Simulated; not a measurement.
# HoAuCl4: one candidate of a structure search, part 2 of 4

Where does this trial cell of HoAuCl4 go when cell and atoms are let free?

DFT PBE, scalar-relativistic, plane waves, PAW; 4f electrons in the core of a trivalent norm-conserving potential.

### 4 Rough relaxation on the coarse mesh

input.yaml

```yaml
crystal:
  lattice:
    - [5.07482888, 0.0, 0.0]
    - [-2.53741444, 4.39493073, 0.0]
    - [0.0, 0.0, 7.6251776]
  atoms:
    - { symbol: Ho, position: [0.0, 0.0, 0.5] }
    - { symbol: Au, position: [0.0, 0.0, 0.0] }
    - { symbol: Cl, position: [0.33333333, 0.66666667, 0.7699642] }
    - { symbol: Cl, position: [0.33333333, 0.66666667, 0.2300358] }
    - { symbol: Cl, position: [0.66666667, 0.33333333, 0.2300358] }
    - { symbol: Cl, position: [0.66666667, 0.33333333, 0.7699642] }
basis:
  ecutwfc: 690
kpoints:
  mp_grid: { grid: [6, 6, 2] }
hamiltonian:
  xc: pbe
  pseudopotentials:
    kind: paw
    paw: { Ho: "pseudopotentials/pbe/nc/lanthanide_3plus/Ho.nc.paw" }
scf:
  occupations: { method: gaussian, width: 0.1 }
  lower_state_search: "off"
output:
  forces: true
  stress: true
  eigenvalues: true
relax:
  adjacent_minimum: "off"
  f_tol: 0.04
  max_steps: 70
  cell: { stress_tol: 0.4 }
```

Run with:

```
dft run input.yaml --threads 1 --pin off --max-ram 2560MiB --backend cpu --events-out ev --progress --plain --runs-dir out
```

The log of the run:

```text
Warning: RAYON_NUM_THREADS=1 ignored (pool sized by the plan → 1); use --threads N
Ho: read from a norm-conserving record beside PAW files; such a site has no one-centre terms, and under a hybrid no exact exchange with its core (scaled_semilocal), whatever hamiltonian.pseudopotentials.frozen_core_exchange says
Engine: dft, aarch64-unknown-linux-gnu
Pseudopotentials: kind: paw
Pseudopotential: Ho, nc, valence charge 11, recommended cutoff 680.284656 eV (normal), <dir>
Pseudopotential: Au, paw, valence charge 19, recommended cutoff 420 eV (normal), Au.paw
Pseudopotential: Cl, paw, valence charge 7, recommended cutoff 420 eV (normal), Cl.paw
Functional definition: PBE
  parameter kappa = 0.804
  parameter beta = 0.06672455060314922
  exchange = pbe_x(kappa = kappa, mu = beta*pi^2/3)
  correlation = pbe_c(beta = beta)
Crystal: 6 atoms, lattice volume = 170.068 Å³
Basis set: ecut = 690 eV, 6993 PW (Γ), exchange–correlation on 90×90×144 points (8 copies of the dense FFT grid, shifted against one another)
Bands: 35, of which v1, the nominal top of the filled ones, is band 29 counted from 1 (28 counted from 0)
Symmetry: 24 space group operations
Space group: P6/mmm (ITA 191), of the structure as read, at distance tolerance 5.5e-5 Å
k-points: 14 of 72
Non-local potential: Ho, projectors of the file, l = 0: 2, l = 1: 2, l = 2: 2, l = 3: 1
Non-local potential: Au, projectors of the file, l = 0: 3, l = 1: 2, l = 2: 2, l = 3: 1
Non-local potential: Cl, projectors of the file, l = 0: 2, l = 1: 2, l = 2: 2
PAW form: soft (Blöchl's): semilocal exchange-correlation on the pseudo side does not see the compensation charge
PAW one-centre angular grid: Au, 590 points (default); XC on 64 Gauss nodes
PAW one-centre angular grid: Cl, 110 points (default); XC on 64 Gauss nodes
Initial density: superposition of atomic densities (chi_scale 0.1, normalization cell, long waves kept (reshape's long-wave potential 0.25 eV rms))
Initial wavefunctions: pseudopotential atomic-orbital guess
Functional: x = pbe(κ = 0.804, μ = 0.2195149727645171), c = pbe(β = 0.06672455060314922)
SCF iter   1: F=—  HF=-18670.597112 eV  |F-HF|=—  |Δ(HF+E_count)|=         —  Δρ=3.49e-2  dr2=7.61e0  ethr=3.10e-3  ⟨swp⟩=5.1  Hψ=1710  notcnv=0
preconditioner: auto → Kerker (q_TF=auto, 2.280 Å⁻¹)  [metal: Δε(μ)=0.037 eV  Ē_g=5.118 eV  σ=0.100 eV  W_gap=0.20  n_scr=34 (ndim 8)  ℏωp=18.5 eV  f_vac=0.000  D(μ)=3.16/eV (n_scr^D=22)]
SCF iter   2: F=—  HF=-18669.845890 eV  |F-HF|=—  |Δ(HF+E_count)|=   7.51e-1  Δρ=1.42e-2  dr2=1.18e0  ethr=3.10e-3  ⟨swp⟩=3.0  Hψ=747  notcnv=0  defer=8
preconditioner: auto → Resta (q_TF=auto, 2.280 Å⁻¹)  ε∞=11.5  [insulator: Δε(μ)=0.153 eV  Ē_g=5.695 eV  σ=0.100 eV  W_gap=0.65  n_scr=34 (ndim 8)  ℏωp=18.5 eV  f_vac=0.000  D(μ)=0.73/eV (n_scr^D=2)  ε∞_Penn≈11.5]
SCF iter   3: F=—  HF=-18669.678982 eV  |F-HF|=—  |Δ(HF+E_count)|=   1.67e-1  Δρ=5.53e-3  dr2=2.09e-1  ethr=2.04e-3  ⟨swp⟩=2.4  Hψ=862  notcnv=0  defer=8
SCF iter   4: F=—  HF=-18669.656746 eV  |F-HF|=—  |Δ(HF+E_count)|=   2.22e-2  Δρ=1.63e-3  dr2=9.61e-3  ethr=3.61e-4  ⟨swp⟩=2.0  Hψ=769  notcnv=0  defer=8
SCF iter   5: F=—  HF=-18669.658348 eV  |F-HF|=—  |Δ(HF+E_count)|=   1.60e-3  Δρ=5.71e-4  dr2=8.35e-4  ethr=1.66e-5  ⟨swp⟩=2.2  Hψ=792  notcnv=0  defer=8
SCF iter   6: F=—  HF=-18669.658722 eV  |F-HF|=—  |Δ(HF+E_count)|=   3.74e-4  Δρ=2.04e-4  dr2=1.25e-4  ethr=1.44e-6  ⟨swp⟩=2.0  Hψ=856  notcnv=0  defer=8
SCF iter   7: F=—  HF=-18669.658815 eV  |F-HF|=—  |Δ(HF+E_count)|=   9.32e-5  Δρ=6.92e-5  dr2=1.98e-5  ethr=2.15e-7  ⟨swp⟩=2.3  Hψ=803  notcnv=0  defer=8
SCF iter   8: F=—  HF=-18669.658780 eV  |F-HF|=—  |Δ(HF+E_count)|=   3.50e-5  Δρ=2.37e-5  dr2=3.14e-6  ethr=3.42e-8  ⟨swp⟩=2.6  Hψ=769  notcnv=0  defer=8
SCF iter   9: F=—  HF=-18669.658780 eV  |F-HF|=—  |Δ(HF+E_count)|=   7.42e-7  Δρ=7.45e-6  dr2=3.70e-7  ethr=5.41e-9  ⟨swp⟩=2.0  Hψ=728  notcnv=0  defer=8
SCF iter  10: F=-18669.658780 eV  HF=-18669.658780 eV  |F-HF|=1.09e-9  |Δ(HF+E_count)|=   2.91e-8  Δρ=1.39e-6  dr2=5.47e-9  ethr=1.72e-10  ⟨swp⟩=10.4  Hψ=2223  notcnv=0
SCF 1 converged in 10 iterations: F = -18669.658780 eV  dr2 = 5.47e-9
relax step   1: F+E_penalty+E_count = -18669.65877950 eV  Δ(F+E_penalty+E_count) = +0.000e0 eV  max|allowed force component| = 1.197e0 eV/Å  Δτ_max = 0.0000 Å  P = -6.334 GPa  Ω = 170.068 Å³  (10 SCF iters, dr2 threshold 1.00e-7 eV, accepted)
Crystal: 6 atoms, lattice volume = 159.076 Å³
Basis set: ecut = 690 eV, 6559 PW (Γ), exchange–correlation on 90×90×144 points (8 copies of the dense FFT grid, shifted against one another)
Initial density: handed on by an earlier stage of this run
Initial wavefunctions: those handed on with the density
iter 1 solved again at ethr=2.92e-4 eV; its pass at ethr=3.10e-3 eV (dr2=1.69e-1 eV) is discarded
SCF iter   1: F=—  HF=-18670.919498 eV  |F-HF|=—  |Δ(HF+E_count)|=         —  Δρ=7.06e-3  dr2=1.69e-1  ethr=2.92e-4  ⟨swp⟩=1.5  Hψ=2728  notcnv=0
preconditioner: auto → Kerker (q_TF=auto, 2.306 Å⁻¹)  [metal: Δε(μ)=0.060 eV  Ē_g=6.352 eV  σ=0.100 eV  W_gap=0.32  n_scr=34 (ndim 8)  ℏωp=19.1 eV  f_vac=0.002  D(μ)=3.65/eV (n_scr^D=22)]
SCF iter   2: F=—  HF=-18670.893118 eV  |F-HF|=—  |Δ(HF+E_count)|=   2.64e-2  Δρ=3.41e-3  dr2=4.48e-2  ethr=2.91e-4  ⟨swp⟩=1.4  Hψ=499  notcnv=0
SCF iter   3: F=—  HF=-18670.883913 eV  |F-HF|=—  |Δ(HF+E_count)|=   9.21e-3  Δρ=7.25e-4  dr2=3.55e-3  ethr=7.72e-5  ⟨swp⟩=2.2  Hψ=667  notcnv=0
SCF iter   4: F=—  HF=-18670.883516 eV  |F-HF|=—  |Δ(HF+E_count)|=   3.97e-4  Δρ=2.50e-4  dr2=3.52e-4  ethr=6.12e-6  ⟨swp⟩=2.4  Hψ=728  notcnv=0
SCF iter   5: F=—  HF=-18670.883423 eV  |F-HF|=—  |Δ(HF+E_count)|=   9.34e-5  Δρ=7.98e-5  dr2=5.67e-5  ethr=6.07e-7  ⟨swp⟩=2.5  Hψ=764  notcnv=0
SCF iter   6: F=—  HF=-18670.883420 eV  |F-HF|=—  |Δ(HF+E_count)|=   2.07e-6  Δρ=3.30e-5  dr2=3.45e-6  ethr=9.78e-8  ⟨swp⟩=2.0  Hψ=737  notcnv=0
SCF iter   7: F=-18670.883422 eV  HF=-18670.883422 eV  |F-HF|=6.29e-8  |Δ(HF+E_count)|=   1.18e-6  Δρ=9.44e-6  dr2=1.59e-7  ethr=1.03e-9  ⟨swp⟩=7.5  Hψ=2384  notcnv=0
SCF 2 converged in 7 iterations: F = -18670.883422 eV  dr2 = 1.59e-7
relax step   2: F+E_penalty+E_count = -18670.88342167 eV  Δ(F+E_penalty+E_count) = -1.225e0 eV  max|allowed force component| = 8.655e-1 eV/Å  Δτ_max = 0.1413 Å  P = -5.815 GPa  Ω = 159.076 Å³  energy of the carried Pulay correction = +1.153e-4 eV  (7 SCF iters, dr2 threshold 6.00e-7 eV, accepted)
Crystal: 6 atoms, lattice volume = 145.661 Å³
Basis set: ecut = 690 eV, 6017 PW (Γ), exchange–correlation on 90×90×144 points (8 copies of the dense FFT grid, shifted against one another)
iter 1 solved again at ethr=6.22e-4 eV; its pass at ethr=3.10e-3 eV (dr2=3.61e-1 eV) is discarded
SCF iter   1: F=—  HF=-18671.749603 eV  |F-HF|=—  |Δ(HF+E_count)|=         —  Δρ=1.02e-2  dr2=3.60e-1  ethr=6.22e-4  ⟨swp⟩=1.4  Hψ=2787  notcnv=0
preconditioner: auto → Kerker (q_TF=auto, 2.340 Å⁻¹)  [metal: Δε(μ)=0.048 eV  Ē_g=6.944 eV  σ=0.100 eV  W_gap=0.27  n_scr=22 (ndim 8)  ℏωp=19.9 eV  f_vac=0.003  D(μ)=6.19/eV (n_scr^D=54)]
SCF iter   2: F=—  HF=-18671.696464 eV  |F-HF|=—  |Δ(HF+E_count)|=   5.31e-2  Δρ=4.57e-3  dr2=8.40e-2  ethr=6.21e-4  ⟨swp⟩=1.4  Hψ=520  notcnv=0
SCF iter   3: F=—  HF=-18671.678994 eV  |F-HF|=—  |Δ(HF+E_count)|=   1.75e-2  Δρ=1.05e-3  dr2=4.30e-3  ethr=1.45e-4  ⟨swp⟩=2.0  Hψ=800  notcnv=0
SCF iter   4: F=—  HF=-18671.678115 eV  |F-HF|=—  |Δ(HF+E_count)|=   8.79e-4  Δρ=2.88e-4  dr2=3.20e-4  ethr=7.42e-6  ⟨swp⟩=2.4  Hψ=773  notcnv=0
SCF iter   5: F=—  HF=-18671.678051 eV  |F-HF|=—  |Δ(HF+E_count)|=   6.38e-5  Δρ=1.13e-4  dr2=4.78e-5  ethr=5.52e-7  ⟨swp⟩=2.3  Hψ=816  notcnv=0
SCF iter   6: F=—  HF=-18671.678051 eV  |F-HF|=—  |Δ(HF+E_count)|=   6.68e-7  Δρ=4.80e-5  dr2=1.09e-5  ethr=8.23e-8  ⟨swp⟩=2.5  Hψ=868  notcnv=0
SCF iter   7: F=—  HF=-18671.678052 eV  |F-HF|=—  |Δ(HF+E_count)|=   1.07e-6  Δρ=2.06e-5  dr2=1.12e-6  ethr=1.88e-8  ⟨swp⟩=2.0  Hψ=703  notcnv=0
SCF iter   8: F=-18671.678053 eV  HF=-18671.678053 eV  |F-HF|=2.58e-9  |Δ(HF+E_count)|=   5.34e-7  Δρ=5.18e-6  dr2=6.19e-8  ethr=1.03e-9  ⟨swp⟩=7.4  Hψ=2145  notcnv=0
SCF 3 converged in 8 iterations: F = -18671.678053 eV  dr2 = 6.19e-8
relax step   3: F+E_penalty+E_count = -18671.67805301 eV  Δ(F+E_penalty+E_count) = -7.946e-1 eV  max|allowed force component| = 3.950e-1 eV/Å  Δτ_max = 0.1165 Å  P = -3.729 GPa  Ω = 145.661 Å³  energy of the carried Pulay correction = +2.668e-4 eV  (8 SCF iters, dr2 threshold 6.00e-7 eV, accepted)
[... 13 lines left out ...]
relax step   4: F+E_penalty+E_count = -18671.89583897 eV  Δ(F+E_penalty+E_count) = -2.178e-1 eV  max|allowed force component| = 1.667e-1 eV/Å  Δτ_max = 0.0592 Å  P = +0.344 GPa  Ω = 131.740 Å³  energy of the carried Pulay correction = +4.384e-4 eV  (7 SCF iters, dr2 threshold 6.00e-7 eV, accepted)
[... 10 lines left out ...]
relax step   5: F+E_penalty+E_count = -18671.90218004 eV  Δ(F+E_penalty+E_count) = -6.341e-3 eV  max|allowed force component| = 7.305e-2 eV/Å  Δτ_max = 0.0413 Å  P = +0.068 GPa  Ω = 131.739 Å³  energy of the carried Pulay correction = +4.384e-4 eV  (6 SCF iters, dr2 threshold 6.00e-7 eV, accepted)
[... 11 lines left out ...]
relax step   6: F+E_penalty+E_count = -18671.90405848 eV  Δ(F+E_penalty+E_count) = -1.878e-3 eV  max|allowed force component| = 2.246e-3 eV/Å  Δτ_max = 0.0166 Å  P = -0.040 GPa  Ω = 132.363 Å³  energy of the carried Pulay correction = +4.304e-4 eV  (6 SCF iters, dr2 threshold 3.34e-7 eV, accepted)
Basis set: ecut = 690 eV, 5445 PW (Γ), exchange–correlation on 90×90×120 points (8 copies of the dense FFT grid, shifted against one another)
Initial wavefunctions: pseudopotential atomic-orbital guess (no wavefunctions were taken with the density)
iter 1 solved again at ethr=1.15e-7 eV; its pass at ethr=3.10e-3 eV (dr2=6.68e-5 eV) is discarded
SCF iter   1: F=—  HF=-18671.903750 eV  |F-HF|=—  |Δ(HF+E_count)|=         —  Δρ=4.47e-5  dr2=1.88e-7  ethr=1.15e-7  ⟨swp⟩=4.0  Hψ=3378  notcnv=0
preconditioner: auto → Kerker (q_TF=auto, 2.378 Å⁻¹)  [metal: Δε(μ)=0.100 eV  Ē_g=7.784 eV  σ=0.100 eV  W_gap=0.49  n_scr=22 (ndim 8)  ℏωp=20.9 eV  f_vac=0.001  D(μ)=5.59/eV (n_scr^D=40)]
SCF iter   2: F=—  HF=-18671.903775 eV  |F-HF|=—  |Δ(HF+E_count)|=   2.53e-5  Δρ=2.33e-5  dr2=6.14e-8  ethr=3.25e-10  ⟨swp⟩=2.9  Hψ=1061  notcnv=0
SCF iter   3: F=—  HF=-18671.903776 eV  |F-HF|=—  |Δ(HF+E_count)|=   5.43e-7  Δρ=1.42e-6  dr2=4.93e-9  ethr=1.06e-10  ⟨swp⟩=2.2  Hψ=845  notcnv=0
iter 4 did not close the SCF: its close was put off for the readings that it lacked (scf_convergence_deferred on its scf_iter line)
SCF iter   4: F=-18671.903776 eV  HF=-18671.903776 eV  |F-HF|=1.09e-10  |Δ(HF+E_count)|=  8.08e-10  Δρ=7.52e-7  dr2=1.81e-9  ethr=8.49e-12  ⟨swp⟩=2.0  Hψ=670  notcnv=0
iter 5 did not close the SCF: its close was put off for the readings that it lacked (scf_convergence_deferred on its scf_iter line)
SCF iter   5: F=-18671.903776 eV  HF=-18671.903776 eV  |F-HF|=1.13e-10  |Δ(HF+E_count)|=  5.49e-10  Δρ=2.57e-7  dr2=1.88e-10  ethr=3.12e-12  ⟨swp⟩=2.0  Hψ=714  notcnv=0
SCF iter   6: F=-18671.903776 eV  HF=-18671.903776 eV  |F-HF|=1.46e-11  |Δ(HF+E_count)|=  3.64e-12  Δρ=8.17e-8  dr2=2.41e-11  ethr=1.00e-12  ⟨swp⟩=3.0  Hψ=1568  notcnv=0
SCF 7 converged in 6 iterations: F = -18671.903776 eV  dr2 = 2.41e-11
relax step   7: F+E_penalty+E_count = -18671.90377588 eV  Δ(F+E_penalty+E_count) = +2.826e-4 eV  max|allowed force component| = 2.213e-3 eV/Å  Δτ_max = 0.0000 Å  P = -0.041 GPa  Ω = 132.363 Å³  stress off target by 1.06e-1 GPa  SCF on the basis re-selected at this cell (its energy is not comparable with the rows above)  (6 SCF iters)
basis re-selected at this cell: Δ(F+E_penalty+E_count) = +2.826e-4 eV, ΔP = -0.000 GPa vs the last step (what re-selecting the basis moved, of the pressure what is left beyond the Pulay correction that the steps carried, after the strain that the cell walked since its last selection, with what the two solves' SCF thresholds leave and, on support functions, any second-order correction that the steps lacked; it is no measure of the basis error at this ecutwfc). The dense FFT grid was sized anew with the basis: this SCF ran on 45×45×60 points, the steps before it on 45×45×72, so part of this shift can come from that change (see relax.cell in the input reference). This SCF's stress stands 1.06e-1 GPa from its target on what of the cell is left free (relax.cell.stress_tol is 4.00e-1 GPa) and its largest allowed force component is 2.21e-3 eV/Å (relax.f_tol is 4.00e-2 eV/Å): within both
SCF converged after 6 iterations
Free energy (F): -18671.903776 eV
Harris-Foulkes:  -18671.903776 eV  (|F-HF|=1.46e-11)
Internal energy: -18671.875820 eV  (E = F + TS)
E sigma→0 (E₀):  -18671.889798 eV
Entropy (-TS):   -0.027956 eV (-4.659 meV/atom)
Fermi energy:    7.649929 eV
--- Per-component energies (eV) ---
  E_band       = -548.960081
  E_kinetic    = 1539.960956
  E_local      = -4078.843320  (includes V_loc(G=0)·N_el)
  E_nonlocal   = 206.429225
  E_hartree    = 1548.586886
  E_xc         = -954.378414
  E_vxc        = -962.180454  (∫ρ·V_xc dr)
  E_paw        = -12345.254462  (= ΣΔE_a)
  E_vpaw       = -351.500316  (= ΣTr[D̂ρ^β])
  E_aug_tail   = 0.000070  (compensation charges beyond the density's cutoff)
  E_ewald      = -4588.376760
  E_smearing   = -0.027956  (= −TS)
  E_closure    = 0.000000  (closes the sum)
  Σ components = -18671.903776   (vs F -18671.903776, Δ=0.00e0)
--- Forces (eV/Å), atoms counted from 1 ---
  atom   1  Ho    -0.00000000    -0.00000000     0.00000000
  atom   2  Au     0.00000000     0.00000000     0.00000000
  atom   3  Cl    -0.00000000    -0.00000000    -0.00221266
  atom   4  Cl     0.00000000    -0.00000000     0.00221266
  atom   5  Cl     0.00000000     0.00000000     0.00221266
  atom   6  Cl    -0.00000000     0.00000000    -0.00221266
  max |Σ_I F_I| component: 1.11e-16 eV/Å
--- Stress (GPa, compression-positive) ---
       -0.007889       0.000000       0.000000
       -0.000000      -0.007889       0.000000
        0.000000       0.000000      -0.106333
  P = ⅓ Tr σ = -0.0407 GPa (-0.407 kbar)
--- Band table (eV; the first three rows and the last of 14) ---
  k-point 0: bands = ["-96.0136", "-47.6485", "-47.4570", "-47.4570", "-42.7830", "-17.4314", "-17.3627", "-17.3627", "-8.0327", "-7.3592", "-5.9048", "-5.4165", "2.3333", "2.8907", "2.8907", "3.8928", "3.8928", "4.5638", "4.6100", "4.6100", "5.0700", "5.6685", "5.6685", "5.9022", "5.9022", "6.0443", "6.8007", "6.8007", "7.2433", "7.4477", "10.8633", "10.8633", "11.3695", "11.6410", "11.6410"]
  k-point 1: bands = ["-96.0136", "-47.6486", "-47.4570", "-47.4570", "-42.7829", "-17.4339", "-17.3627", "-17.3627", "-7.8991", "-7.5234", "-5.8148", "-5.5225", "3.1425", "3.1425", "3.4070", "3.4943", "3.4943", "4.0711", "4.7480", "4.7480", "5.0213", "5.6585", "5.7012", "5.7012", "5.8267", "5.8267", "6.6663", "6.8199", "6.8199", "8.3943", "8.7812", "10.9455", "10.9455", "11.5777", "11.5777"]
  k-point 2: bands = ["-96.0136", "-47.6485", "-47.4570", "-47.4570", "-42.7829", "-17.4300", "-17.3682", "-17.3637", "-7.9139", "-7.2754", "-6.0696", "-5.5648", "2.5159", "2.8620", "3.0934", "3.4853", "3.7196", "4.3870", "4.6951", "5.0782", "5.1477", "5.4070", "5.5014", "6.0087", "6.0393", "6.2394", "6.6990", "6.9042", "7.3556", "7.8851", "10.9759", "11.0213", "11.0563", "11.3722", "11.5453"]
  k-point 13: bands = ["-96.0136", "-47.6486", "-47.4570", "-47.4570", "-42.7826", "-17.4278", "-17.3773", "-17.3773", "-6.9416", "-6.9416", "-6.6605", "-6.6605", "2.1933", "2.4847", "4.2376", "4.2376", "4.6611", "4.6611", "4.8179", "4.8179", "5.0855", "5.1587", "5.1587", "6.0223", "6.0223", "6.1621", "6.1621", "7.5961", "7.8048", "7.9329", "9.0775", "11.1179", "11.1179", "11.2736", "11.3936"]
--- Relaxed structure (6 steps of the walk, 6 accepted, 1 SCFs on fresh bases) ---
  F+E_penalty+E_count = -18671.90377588 eV   max|allowed force component| = 2.213e-3 eV/Å   (the final SCF, on the basis selected at the relaxed cell)
  cell:  # Å, volume = 132.3634 Å³
    - [4.838506843246985, 8.232420316995785e-34, 0.0]
    - [-2.4192534216234924, 4.190269842636741, 8.911856411436863e-34]
    - [0.0, 1.5462015685370514e-33, 6.5285162429170525]
  atoms:
    - { symbol: Ho, position: [3.6803480809401594e-34, -1.9780593394718483e-35, 0.49999999999999994] }
    - { symbol: Au, position: [-4.952158218132843e-34, -1.7133037048040794e-34, -6.066651181044603e-19] }
    - { symbol: Cl, position: [0.33333333333333326, 0.6666666666666665, 0.7316350395459942] }
    - { symbol: Cl, position: [0.33333333333333326, 0.6666666666666665, 0.26836496045400565] }
    - { symbol: Cl, position: [0.6666666666666665, 0.33333333333333326, 0.26836496045400565] }
    - { symbol: Cl, position: [0.6666666666666665, 0.33333333333333326, 0.7316350395459942] }
```

Run time: 72 s. Hardware: 1 thread of Arm Neoverse V1, shared host; peak memory 0.54 GiB.

Relaxation path:

| step | E - E(step 1) (eV/cell) | largest force component (eV/Å) | pressure (GPa) | volume (Å³) |
| --- | --- | --- | --- | --- |
| 1 | 0.0000 | 1.1974 | -6.33 | 170.07 |
| 2 | -1.2246 | 0.8655 | -5.82 | 159.08 |
| 3 | -2.0193 | 0.3950 | -3.73 | 145.66 |
| 4 | -2.2371 | 0.1667 | 0.34 | 131.74 |
| 5 | -2.2434 | 0.0731 | 0.07 | 131.74 |
| 6 | -2.2453 | 0.0022 | -0.04 | 132.36 |
| 7 | -2.2450 | 0.0022 | -0.04 | 132.36 |

Step 1 is the start. Step 7 repeats the geometry before it on a plane-wave basis chosen anew for that cell, so its energy need not be comparable with the rows above.

|  | before | after | change |
| --- | --- | --- | --- |
| a (Å) | 5.075 | 4.839 | -4.7 % |
| b (Å) | 5.075 | 4.839 | -4.7 % |
| c (Å) | 7.625 | 6.529 | -14.4 % |
| volume (Å³/atom) | 28.34 | 22.06 | -22.2 % |
| shortest distance (Å) | 2.930 | 2.794 | -4.7 % |
| space group (0.01 Å) | P6/mmm | P6/mmm | same |

Forces and stress were held to the start's 24 operations: a distortion of lower symmetry was not tested.

(Part 2 of 4 ends here.)
